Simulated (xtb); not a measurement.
**CH4F2OSi (SMILES O[SiH2]C(F)F): GFN2-xTB**

Wanted: a structure relaxation of CH4F2OSi. 

The calculation is run with xtb 6.7.1.

1 further run of the same task is left out (set aside as unsound or not needed).

### Step 1. Starting point

CH4F2OSi has 9 atoms, charge 0, and is taken as a singlet. As SMILES, `O[SiH2]C(F)F`. The shape comes from a force field and isn't a relaxed structure. This is one conformer, not always the lowest. The run starts from this shape.

Bond lengths: O1–Si2 1.618 Å, Si2–C3 1.825 Å, C3–F4 1.409 Å, C3–F5 1.392 Å, O1–H6 0.963 Å, Si2–H7 1.471 Å, Si2–H8 1.471 Å, C3–H9 1.073 Å. Some angles: O1–Si2–C3 114.7°, Si2–C3–F4 113.0°, Si2–C3–F5 110.9°, F4–C3–F5 102.2°, O1–Si2–H7 109.2°, O1–Si2–H8 105.5°, C3–Si2–H7 109.4°, C3–Si2–H8 110.3°, Si2–O1–H6 121.0°, Si2–C3–H9 116.6°.

### Step 2. A structure relaxation at GFN2-xTB

Contents of xtb.inp:

```
$chrg 0
$spin 0
$end
```

Contents of struc.sdf:

```

     RDKit          3D

  9  8  0  0  0  0  0  0  0  0999 V2000
   -1.7507    0.2854    0.6130 O   0  0  0  0  0  0  0  0  0  0  0  0
   -0.5723   -0.4830   -0.1853 Si  0  0  0  0  0  4  0  0  0  0  0  0
    0.9977    0.4400   -0.2999 C   0  0  0  0  0  0  0  0  0  0  0  0
    1.4967    0.8343    0.9572 F   0  0  0  0  0  0  0  0  0  0  0  0
    2.0192   -0.3754   -0.7799 F   0  0  0  0  0  0  0  0  0  0  0  0
   -1.6718    0.4712    1.5545 H   0  0  0  0  0  0  0  0  0  0  0  0
   -1.0432   -0.8162   -1.5381 H   0  0  0  0  0  0  0  0  0  0  0  0
   -0.3694   -1.7487    0.5364 H   0  0  0  0  0  0  0  0  0  0  0  0
    0.9824    1.3462   -0.8750 H   0  0  0  0  0  0  0  0  0  0  0  0
  2  1  1  0
  3  2  1  0
  4  3  1  0
  5  3  1  0
  6  1  1  0
  7  2  1  0
  8  2  1  0
  9  3  1  0
M  END
$$$$
```

The run is started by

```bash
$ xtb struc.sdf --json --opt --input xtb.inp --parallel 1 > struc.out 2> xtb.err
```

The program printed:

```text
* xtb version 6.7.1
[...]
          :  # basis functions                  30          :
[...]
          :  # electrons                        32          :
[...]
          :  Hamiltonian                  GFN2-xTB          :
[...]
          :  net charge                          0          :
          :  unpaired electrons                  0          :
[...]
   *** convergence criteria satisfied after 11 iterations ***
[...]
   *** GEOMETRY OPTIMIZATION CONVERGED AFTER 12 ITERATIONS ***
[...]
   *** convergence criteria satisfied after 3 iterations ***
[...]
         ::                     SUMMARY                     ::
         :::::::::::::::::::::::::::::::::::::::::::::::::::::
         :: total energy             -19.485338008436 Eh    ::
         :: gradient norm              0.000539360127 Eh/a0 ::
         :: HOMO-LUMO gap              5.814907176597 eV    ::
         ::.................................................::
         :: SCC energy               -19.578583304140 Eh    ::
         :: -> isotropic ES            0.061450750993 Eh    ::
         :: -> anisotropic ES         -0.000200417860 Eh    ::
         :: -> anisotropic XC         -0.010534709605 Eh    ::
         :: -> dispersion             -0.004253612826 Eh    ::
         :: repulsion energy           0.093245295705 Eh    ::
         :: add. restraining           0.000000000000 Eh    ::
         :: total charge              -0.000000000000 e     ::
         :::::::::::::::::::::::::::::::::::::::::::::::::::::
[...]
        16        2.0000           -0.4140311             -11.2664 (HOMO)
        17                         -0.2003372              -5.4515 (LUMO)
[...]
     #   Z          covCN         q      C6AA      α(0)
     1   8 O        1.576    -0.448    21.856     6.308
     2  14 Si       3.492     0.517   100.459    19.412
     3   6 C        3.356     0.174    21.746     7.332
     4   9 F        0.792    -0.259    11.865     4.069
     5   9 F        0.790    -0.252    11.790     4.056
     6   1 H        0.808     0.327     0.644     1.260
     7   1 H        0.921    -0.049     4.058     3.151
     8   1 H        0.920    -0.045     3.975     3.118
     9   1 H        0.923     0.035     2.511     2.478
[...]
     #   Z sym  total        # sym  WBO       # sym  WBO       # sym  WBO
 ---------------------------------------------------------------------------
     1   8 O    2.229 --     2 Si   1.257     6 H    0.869
     2  14 Si   3.846 --     1 O    1.257     7 H    0.890     8 H    0.889
                             3 C    0.772
     3   6 C    3.746 --     9 H    0.972     5 F    0.958     4 F    0.945
                             2 Si   0.772
     4   9 F    1.016 --     3 C    0.945
     5   9 F    1.021 --     3 C    0.958
     6   1 H    0.893 --     1 O    0.869
     7   1 H    0.998 --     2 Si   0.890
     8   1 H    0.998 --     2 Si   0.889
     9   1 H    0.999 --     3 C    0.972
 ---------------------------------------------------------------------------
molecular dipole:
                 x           y           z       tot (Debye)
 q only:       -1.256      -0.201       0.046
   full:       -1.010       0.093       0.120       2.597
molecular quadrupole (traceless):
[...]
          | TOTAL ENERGY              -19.485338008436 Eh   |
          | GRADIENT NORM               0.000539360127 Eh/α |
          | HOMO-LUMO GAP               5.814907176597 eV   |
           -------------------------------------------------
[...]
```

Standard error:

```text
normal termination of xtb
```

Run time: 0.079 s. Hardware: 1 thread of Intel Xeon Platinum 8375C at 2.90GHz (Ice Lake), shared host.

Steps, from the record of the run:

| step | energy from the first frame kept (eV) |
| --- | --- |
| 0 | 0.0000 |
| 1 | -0.2141 |
| 2 | -0.2641 |
| 3 | -0.2708 |
| 4 | -0.2729 |
| 5 | -0.2742 |
| 6 | -0.2750 |
| 7 | -0.2754 |
| 8 | -0.2756 |
| 9 | -0.2758 |
| 10 | -0.2759 |
| 11 | -0.2760 |

After the run. Bond lengths: O1–Si2 1.616 Å, Si2–C3 1.943 Å, C3–F4 1.371 Å, C3–F5 1.361 Å, O1–H6 0.956 Å, Si2–H7 1.452 Å, Si2–H8 1.458 Å, C3–H9 1.100 Å. Some angles: O1–Si2–C3 107.8°, Si2–C3–F4 109.5°, Si2–C3–F5 112.3°, F4–C3–F5 105.8°, O1–Si2–H7 104.0°, O1–Si2–H8 113.2°, C3–Si2–H7 108.5°, C3–Si2–H8 105.9°, Si2–O1–H6 123.9°, Si2–C3–H9 115.8°.

### Step 3. Summary of results

At GFN2-xTB:

| quantity | value |
| --- | --- |
| total energy at the end | -19.48534 Eh |
| dipole moment | 2.60 D |
| HOMO energy | -11.27 eV |
| LUMO energy | -5.45 eV |
| HOMO–LUMO gap | 5.81 eV |
| dispersion energy | -11.17 kJ/mol |
| mean polarisability (D4 model) | 51.2 bohr³ |

In words: At the final geometry: Bond lengths: O1–Si2 1.616 Å, Si2–C3 1.943 Å, C3–F4 1.371 Å, C3–F5 1.361 Å, O1–H6 0.956 Å, Si2–H7 1.452 Å, Si2–H8 1.458 Å, C3–H9 1.100 Å. Some angles: O1–Si2–C3 107.8°, Si2–C3–F4 109.5°, Si2–C3–F5 112.3°, F4–C3–F5 105.8°, O1–Si2–H7 104.0°, O1–Si2–H8 113.2°, C3–Si2–H7 108.5°, C3–Si2–H8 105.9°, Si2–O1–H6 123.9°, Si2–C3–H9 115.8°. The optimisation took 12 steps and changed the energy by -0.276 eV. Mulliken charges run from -0.45 on O1 to +0.52 on Si2.
